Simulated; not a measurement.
# AlClFH3OSi: molecular dynamics, part 2 of 2

Aim: follow the molecule's vibrations and see whether its bonds hold. The start is relaxed first. Runs: 100 steps of 0.5 fs under a Nosé-Hoover thermostat, set from 200 K to 400 K by a schedule; 100 steps of 1 fs under a Langevin thermostat at 1000 K; 100 steps of 0.25 fs at constant energy, with velocities drawn for 700 K.

RKS B3LYP-D4/6-31G*. The steps go on from the part before.

## 10. The trajectory

The trajectory, every 8 steps (energies from step 0):

| time (fs) | T (K) | potential energy change (meV/atom) |
| --- | --- | --- |
| 0.0 | 875 | 0.0 |
| 8.0 | 765 | 38.8 |
| 16.0 | 661 | 65.2 |
| 24.0 | 887 | 66.7 |
| 32.0 | 834 | 81.8 |
| 40.0 | 481 | 137.1 |
| 48.0 | 1134 | 106.0 |
| 56.0 | 660 | 111.2 |
| 64.0 | 1145 | 92.1 |
| 72.0 | 1007 | 60.7 |
| 80.0 | 1015 | 48.3 |
| 88.0 | 1049 | 73.1 |
| 96.0 | 815 | 81.4 |
| 100.0 | 1031 | 80.9 |

time (fs), T (K) and a bar:
```
      0.0        875 ##################
      4.0        644 #######
      9.0        581 ####
     13.0        685 #########
     17.0        865 ##################
     22.0        710 ##########
     26.0        859 #################
     30.0        687 #########
     35.0        985 #######################
     39.0        483 
     43.0        848 #################
     48.0       1134 ##############################
     52.0        694 ##########
     57.0        916 ####################
     61.0       1001 ########################
     65.0       1137 ##############################
     70.0       1088 ############################
     74.0        922 ####################
     78.0        823 ################
     83.0       1091 ############################
     87.0       1047 ##########################
     91.0        838 ################
     96.0        815 ###############
    100.0       1031 #########################
```

## 11. Snapshots as a file

Extended XYZ, with forces in eV/Å:

```xyz
8
time_fs=12.0 T=566 dE=0.3542
Al   -0.097   -0.013   -0.192   -0.863    0.828   -1.484
O    -0.965   -0.153    1.253    0.535   -0.985   -0.479
Si   -1.370   -0.489    2.818   -0.230    1.184    0.765
H    -2.455   -1.482    3.131    0.408   -0.105   -0.535
H    -0.195   -0.723    3.728   -0.120   -0.255   -0.410
H    -1.920    0.832    3.193   -0.181    0.037    0.431
Cl    2.025    0.145   -0.386   -0.804   -0.189    0.143
F    -1.055    0.309   -1.587    1.255   -0.515    1.569
8
time_fs=25.0 T=728 dE=0.5326
Al   -0.110   -0.052   -0.201   -0.080    0.847    1.250
O    -1.046   -0.040    1.228    0.073   -0.502    0.778
Si   -1.389   -0.474    2.816    1.819   -1.966   -0.211
H    -2.221   -1.819    2.875    0.861    1.132   -0.188
H     0.011   -0.601    3.577   -1.306   -0.175   -0.748
H    -2.087    0.442    3.663   -0.758    1.067    0.142
Cl    1.969    0.190   -0.387   -0.246   -0.332    0.115
F    -1.045    0.382   -1.448   -0.362   -0.071   -1.138
8
time_fs=38.0 T=489 dE=1.0274
Al   -0.146   -0.042   -0.218   -0.665    0.810    2.290
O    -1.107    0.039    1.219    0.945   -0.251    0.269
Si   -1.397   -0.473    2.783    1.917   -2.325   -0.892
H    -1.937   -1.897    2.538   -0.159    0.774    0.586
H     0.099   -0.929    3.502   -2.083    1.162   -0.546
H    -2.386    0.429    3.432    0.371   -0.029    0.243
Cl    1.893    0.194   -0.410    0.440   -0.329    0.000
F    -1.136    0.499   -1.351   -0.765    0.188   -1.950
8
time_fs=50.0 T=890 dE=0.7875
Al   -0.149   -0.057   -0.134   -1.336    2.136   -2.912
O    -1.083    0.050    1.211   -0.027   -1.387    2.412
Si   -1.357   -0.501    2.768   -0.780   -0.043    0.495
H    -1.977   -1.911    2.900   -0.004    0.933   -0.530
H    -0.227   -0.722    3.718    0.399    0.361   -0.402
H    -2.184    0.638    3.285   -0.039   -0.528    0.206
Cl    1.874    0.123   -0.499    0.415   -0.385    0.107
F    -1.194    0.610   -1.331    1.371   -1.088    0.625
8
time_fs=62.0 T=1211 dE=0.8134
Al   -0.190   -0.054   -0.199    0.131    0.739    1.235
O    -0.976   -0.022    1.296    0.214   -0.663   -2.168
Si   -1.273   -0.505    2.781   -1.470   -0.697    1.767
H    -1.899   -1.821    3.221   -0.187    0.315   -0.923
H    -0.044   -0.618    3.390    2.403   -0.175    1.333
H    -2.000    0.571    3.408   -0.664    0.536    0.440
Cl    1.833    0.056   -0.559    0.533   -0.399   -0.004
F    -1.147    0.656   -1.266   -0.961    0.343   -1.681
8
time_fs=75.0 T=802 dE=0.4834
Al   -0.234    0.002   -0.253    0.838    0.759    0.549
O    -0.910   -0.116    1.256   -0.670   -0.431    1.587
Si   -1.124   -0.491    2.894    0.470   -0.087   -2.521
H    -1.708   -1.815    2.922   -0.833   -0.482    0.291
H     0.180   -0.673    3.376    1.760   -0.210    0.938
H    -1.693    0.566    3.682   -0.836    0.628    0.312
Cl    1.842    0.024   -0.581   -0.141   -0.335   -0.054
F    -1.163    0.794   -1.312   -0.587    0.158   -1.103
8
time_fs=88.0 T=1049 dE=0.5851
Al   -0.175    0.106   -0.202   -3.027    1.365    0.172
O    -0.895   -0.073    1.336    0.569   -0.786    1.153
Si   -1.020   -0.486    2.989   -0.901    0.832    0.353
H    -1.943   -1.622    3.218   -0.155   -0.124   -0.479
H     0.117   -0.936    3.911    0.133    0.467   -1.046
H    -1.690    0.695    3.734    0.585   -0.577   -0.658
Cl    1.770    0.047   -0.556    2.404   -0.383   -0.340
F    -1.070    0.861   -1.418    0.391   -0.794    0.845
8
time_fs=100.0 T=1031 dE=0.6470
Al   -0.212    0.188   -0.085   -2.404    1.230   -1.639
O    -0.851   -0.090    1.423   -0.051   -0.309   -0.058
Si   -0.996   -0.465    3.029   -0.432    1.637   -0.038
H    -1.865   -1.661    3.109    0.145   -0.169    0.314
H     0.420   -0.665    3.629   -1.102    0.148   -0.144
H    -1.835    0.814    3.511    1.050   -1.404    0.151
Cl    1.706    0.067   -0.536    2.824   -0.426   -0.258
F    -0.944    0.826   -1.494   -0.030   -0.705    1.672
```

Reading of run 2. Against a set 1000 K the second half averages 957 K with a spread of 170 K. No bond forms or breaks.

## 12. Run 3

100 steps of 0.25 fs at constant energy, with velocities drawn for 700 K, from the relaxed start.

Input file input.yaml:

```yaml
crystal:
  periodic: [false, false, false]
  atoms:
    - { symbol: Al, position_ang: [-0.096952, 0.011192, -0.230398] }
    - { symbol: O, position_ang: [-0.863628, -0.215938, 1.2431] }
    - { symbol: Si, position_ang: [-1.374919, -0.454456, 2.793431] }
    - { symbol: H, position_ang: [-2.518445, -1.404352, 2.802627] }
    - { symbol: H, position_ang: [-0.27504, -1.01691, 3.62131] }
    - { symbol: H, position_ang: [-1.807683, 0.839014, 3.382957] }
    - { symbol: Cl, position_ang: [1.986011, 0.060561, -0.378614] }
    - { symbol: F, position_ang: [-0.984645, 0.200189, -1.601413] }
basis:
  gaussian: { orbitals: "6-31G*" }
hamiltonian:
  xc: b3lyp
  dispersion: d4
md:
  timestep: 0.25
  n_steps: 100
  ensemble: nve
  temperature: 700.0
  initial_velocities: maxwell_boltzmann
  seed: 531812
```

The run is started by

```
dft run input.yaml --threads 2 --pin off --max-ram 3072MiB --backend cpu --events-out ev --progress --plain --runs-dir out
```

The program printed (excerpt; [...] marks lines left out):

```text
Warning: RAYON_NUM_THREADS=2 ignored (pool sized by the plan → 2); use --threads N
[...]
Functional definition: B3LYP
[...]
903 factors; integrals over basis functions are off by at most 5.9e-4 eV
[...]
mean field -31816.33784538 eV, -1169.2288499294 hartree, gradient 1.2e-5 eV, S^2 0.000000; 0 other end points of the search recorded, 0 dependent functions left out
[...]
reference -31816.33813528 eV, -1169.2288605829 hartree; 32, 32 occupied and 61, 61 virtual orbitals, 903 factors
md step     0: t =     0.00 fs  T =   700.0 K  F+E_penalty+E_count = -31816.63403712 eV  E_kin = 0.542892 eV  conserved = -31816.09114513 eV  (25 SCF iters)
[...]
md step    12: t =     3.00 fs  T =   515.0 K  F+E_penalty+E_count = -31816.49019171 eV  E_kin = 0.399396 eV  conserved = -31816.09079599 eV  (22 SCF iters)
[...]
md step    24: t =     6.00 fs  T =   530.9 K  F+E_penalty+E_count = -31816.50282608 eV  E_kin = 0.411751 eV  conserved = -31816.09107525 eV  (23 SCF iters)
[...]
md step    36: t =     9.00 fs  T =   387.4 K  F+E_penalty+E_count = -31816.39132689 eV  E_kin = 0.300443 eV  conserved = -31816.09088352 eV  (23 SCF iters)
[...]
md step    48: t =    12.00 fs  T =   341.6 K  F+E_penalty+E_count = -31816.35573903 eV  E_kin = 0.264906 eV  conserved = -31816.09083288 eV  (23 SCF iters)
md step    49: t =    12.25 fs  T =   354.7 K  F+E_penalty+E_count = -31816.36591130 eV  E_kin = 0.275058 eV  conserved = -31816.09085284 eV  (23 SCF iters)
```

## 13. More of the same log: dynamics from the start

Output, continued (excerpt; [...] marks lines left out):

```text
md step    50: t =    12.50 fs  T =   369.4 K  F+E_penalty+E_count = -31816.37737659 eV  E_kin = 0.286500 eV  conserved = -31816.09087633 eV  (23 SCF iters)
[...]
md step    62: t =    15.50 fs  T =   484.6 K  F+E_penalty+E_count = -31816.46691627 eV  E_kin = 0.375799 eV  conserved = -31816.09111734 eV  (23 SCF iters)
[...]
md step    74: t =    18.50 fs  T =   338.8 K  F+E_penalty+E_count = -31816.35352206 eV  E_kin = 0.262732 eV  conserved = -31816.09078968 eV  (22 SCF iters)
[...]
md step    86: t =    21.50 fs  T =   404.0 K  F+E_penalty+E_count = -31816.40445433 eV  E_kin = 0.313335 eV  conserved = -31816.09111975 eV  (23 SCF iters)
[...]
md step    98: t =    24.50 fs  T =   192.6 K  F+E_penalty+E_count = -31816.24021719 eV  E_kin = 0.149378 eV  conserved = -31816.09083941 eV  (23 SCF iters)
[...]
md step   100: t =    25.00 fs  T =   160.9 K  F+E_penalty+E_count = -31816.21555714 eV  E_kin = 0.124751 eV  conserved = -31816.09080598 eV  (27 SCF iters)
Total energy: -31816.21584456 eV, -1169.2243664818 hartree
Atom 0 at    -0.063990     0.056794    -0.233573 Å, force     0.664499    -0.420849     0.947843 eV/Å
Atom 1 at    -1.008182    -0.280092     1.099439 Å, force     0.123391     0.027952     0.586975 eV/Å
Atom 2 at    -1.308036    -0.425457     2.693343 Å, force     0.397307    -1.244066     1.706883 eV/Å
Atom 3 at    -2.569468    -1.322945     2.911641 Å, force     0.961551     0.816849    -0.148950 eV/Å
Atom 4 at    -0.087323    -1.031525     3.478117 Å, force    -0.950181     0.114750    -0.762974 eV/Å
Atom 5 at    -1.370020     0.885758     3.381487 Å, force    -0.463340     0.208367    -0.167316 eV/Å
Atom 6 at     2.014713     0.051112    -0.314633 Å, force    -0.030019     0.106320    -0.048833 eV/Å
Atom 7 at    -1.092629     0.158190    -1.445460 Å, force    -0.703207     0.390678    -2.113629 eV/Å
Dipole moment:     0.041513     0.105036     0.097401 e Å
```

Run time: 4.4 min. Hardware: 2 threads of Arm Neoverse V1, shared host; peak memory 0.19 GiB.

## 14. The trajectory

The trajectory, every 8 steps (energies from step 0):

| time (fs) | T (K) | potential energy change (meV/atom) | total energy change (meV/atom) |
| --- | --- | --- | --- |
| 0.0 | 700 | 0.0 | 0.00 |
| 2.0 | 591 | 10.6 | 0.02 |
| 4.0 | 488 | 20.6 | 0.04 |
| 6.0 | 531 | 16.4 | 0.01 |
| 8.0 | 461 | 23.2 | 0.02 |
| 10.0 | 330 | 35.9 | 0.04 |
| 12.0 | 342 | 34.8 | 0.04 |
| 14.0 | 464 | 22.9 | 0.01 |
| 16.0 | 465 | 22.8 | 0.01 |
| 18.0 | 347 | 34.2 | 0.04 |
| 20.0 | 380 | 31.1 | 0.02 |
| 22.0 | 387 | 30.3 | 0.01 |
| 24.0 | 232 | 45.4 | 0.03 |
| 25.0 | 161 | 52.3 | 0.04 |

time (fs), T (K) and a bar:
```
      0.0        700 ##############################
      1.0        669 ############################
      2.2        569 #######################
      3.2        503 ###################
      4.2        490 ##################
      5.5        522 ####################
      6.5        530 #####################
      7.5        493 ##################
      8.8        405 ##############
      9.8        341 ##########
     10.8        313 ########
     12.0        342 ##########
     13.0        402 #############
     14.2        475 #################
     15.2        490 ##################
     16.2        451 ################
     17.5        369 ############
     18.5        339 ##########
     19.5        360 ###########
     20.8        404 ##############
     21.8        397 #############
     22.8        340 ##########
     24.0        232 ####
     25.0        161
```

## 15. Frames from the trajectory

Extended XYZ, with forces in eV/Å:

```xyz
8
time_fs=3.0 T=515 dE=0.1438
Al   -0.082    0.017   -0.216   -0.608    0.056   -0.839
O    -0.883   -0.224    1.223    0.087    0.004    0.055
Si   -1.360   -0.452    2.778   -0.387    1.557   -0.720
H    -2.477   -1.319    2.805   -1.207   -1.024    0.025
H    -0.314   -1.048    3.521    1.162   -0.462    0.932
H    -1.836    0.857    3.323    0.266   -0.117    0.117
Cl    1.985    0.059   -0.371    0.248    0.021   -0.011
F    -1.008    0.195   -1.589    0.439   -0.034    0.442
8
time_fs=6.2 T=532 dE=0.1305
Al   -0.068    0.022   -0.203   -1.061    0.089   -1.563
O    -0.905   -0.232    1.201    0.108   -0.004    0.167
Si   -1.345   -0.445    2.759   -0.748    0.212    0.011
H    -2.529   -1.311    2.811   -0.244   -0.364    0.028
H    -0.263   -1.117    3.488    0.275    0.125    0.379
H    -1.841    0.867    3.270    0.412   -0.060    0.264
Cl    1.986    0.057   -0.362    0.464    0.040   -0.019
F    -1.032    0.188   -1.573    0.793   -0.039    0.733
8
time_fs=9.5 T=355 dE=0.2680
Al   -0.058    0.029   -0.196   -1.280    0.074   -1.909
O    -0.925   -0.240    1.181    0.112   -0.016    0.241
Si   -1.333   -0.437    2.740   -0.932   -1.524    0.920
H    -2.605   -1.339    2.818    0.994    0.501   -0.013
H    -0.184   -1.174    3.494   -0.821    0.801   -0.341
H    -1.806    0.872    3.244    0.368    0.114    0.369
Cl    1.987    0.056   -0.354    0.596    0.057   -0.022
F    -1.052    0.182   -1.552    0.963   -0.007    0.755
8
time_fs=12.5 T=369 dE=0.2567
Al   -0.053    0.035   -0.196   -1.297    0.015   -1.781
O    -0.943   -0.248    1.163    0.153   -0.010    0.184
Si   -1.325   -0.434    2.726   -0.889   -1.437    1.144
H    -2.597   -1.327    2.825    0.942    0.511   -0.012
H    -0.175   -1.160    3.474   -0.751    0.701   -0.334
H    -1.741    0.885    3.251    0.283    0.100    0.320
Cl    1.990    0.054   -0.346    0.632    0.069   -0.028
F    -1.065    0.176   -1.531    0.927    0.051    0.507
8
time_fs=15.5 T=485 dE=0.1671
Al   -0.052    0.041   -0.201   -1.102   -0.078   -1.269
O    -0.961   -0.256    1.147    0.211    0.009    0.083
Si   -1.320   -0.435    2.714   -0.613    0.296    0.718
H    -2.516   -1.277    2.831   -0.286   -0.245    0.085
H    -0.223   -1.091    3.431    0.351   -0.070    0.298
H    -1.652    0.905    3.285    0.165   -0.119    0.114
Cl    1.994    0.053   -0.338    0.579    0.077   -0.036
F    -1.074    0.170   -1.506    0.696    0.130    0.008
8
time_fs=18.8 T=340 dE=0.2798
Al   -0.055    0.047   -0.211   -0.590   -0.201   -0.476
O    -0.978   -0.264    1.129    0.218    0.016    0.119
Si   -1.316   -0.435    2.705   -0.043    1.688    0.355
H    -2.460   -1.248    2.846   -1.348   -0.878    0.202
H    -0.239   -1.025    3.414    1.177   -0.695    0.713
H    -1.541    0.915    3.332   -0.073   -0.247   -0.127
Cl    2.000    0.052   -0.330    0.416    0.087   -0.042
F    -1.081    0.165   -1.480    0.244    0.229   -0.745
8
time_fs=22.0 T=387 dE=0.2426
Al   -0.060    0.053   -0.223    0.129   -0.324    0.342
O    -0.994   -0.273    1.113    0.157    0.015    0.353
Si   -1.312   -0.430    2.697    0.249   -0.011    1.335
H    -2.515   -1.292    2.879    0.057    0.165    0.015
H    -0.158   -1.018    3.455   -0.136   -0.194   -0.229
H    -1.437    0.903    3.368   -0.331   -0.074   -0.221
Cl    2.007    0.052   -0.322    0.181    0.097   -0.044
F    -1.086    0.161   -1.458   -0.307    0.325   -1.551
8
time_fs=25.0 T=161 dE=0.4185
Al   -0.064    0.057   -0.234    0.664   -0.421    0.948
O    -1.008   -0.280    1.099    0.123    0.028    0.587
Si   -1.308   -0.425    2.693    0.397   -1.244    1.707
H    -2.570   -1.323    2.912    0.962    0.817   -0.149
H    -0.087   -1.032    3.478   -0.950    0.115   -0.763
H    -1.370    0.886    3.381   -0.463    0.208   -0.167
Cl    2.015    0.051   -0.315   -0.030    0.106   -0.049
F    -1.093    0.158   -1.446   -0.703    0.391   -2.114
```

Reading of run 3. The temperature starts at 700 K and averages 375 K in the second half, where it ranges from 161 to 491 K. About half is expected from a start at a minimum: kinetic energy passes into potential energy until both shares match. The total energy strays from its start by at most 0.05 meV/atom, 0.1 % of the mean kinetic energy, so a step of 0.25 fs is short enough over this time. No bond forms or breaks.

## 16. Results

What follows sums up all 2 parts.

```
                                     quantity                                    value
                      relaxation of the start                 17 moves, 0.414 eV lower
                                run 1: length                      100 steps of 0.5 fs
      run 1: temperature, first and last step                            200 and 551 K
              run 1: temperature, second half            mean 263 K, from 109 to 551 K
         run 1: potential energy, second half  +18 meV/atom from this run's first step
run 1: largest change of the conserved energy                            0.16 meV/atom
                run 1: bonds formed or broken                                        0
                                run 2: length                        100 steps of 1 fs
      run 2: temperature, first and last step                           875 and 1031 K
              run 2: temperature, second half           mean 957 K, from 530 to 1228 K
         run 2: potential energy, second half  +84 meV/atom from this run's first step
                run 2: bonds formed or broken                                        0
                                run 3: length                     100 steps of 0.25 fs
      run 3: temperature, first and last step                            700 and 161 K
              run 3: temperature, second half            mean 375 K, from 161 to 491 K
         run 3: potential energy, second half  +31 meV/atom from this run's first step
    run 3: largest change of the total energy                            0.05 meV/atom
                run 3: bonds formed or broken                                        0
```

**Reading.** Mean temperatures of the second halves: 263 K, 957 K, 375 K. No bond formed or broke in any run. A run of 25 fs with 8 atoms shows the motion but fixes no equilibrium value. The nuclei move classically, without zero-point motion, which matters most for hydrogen.
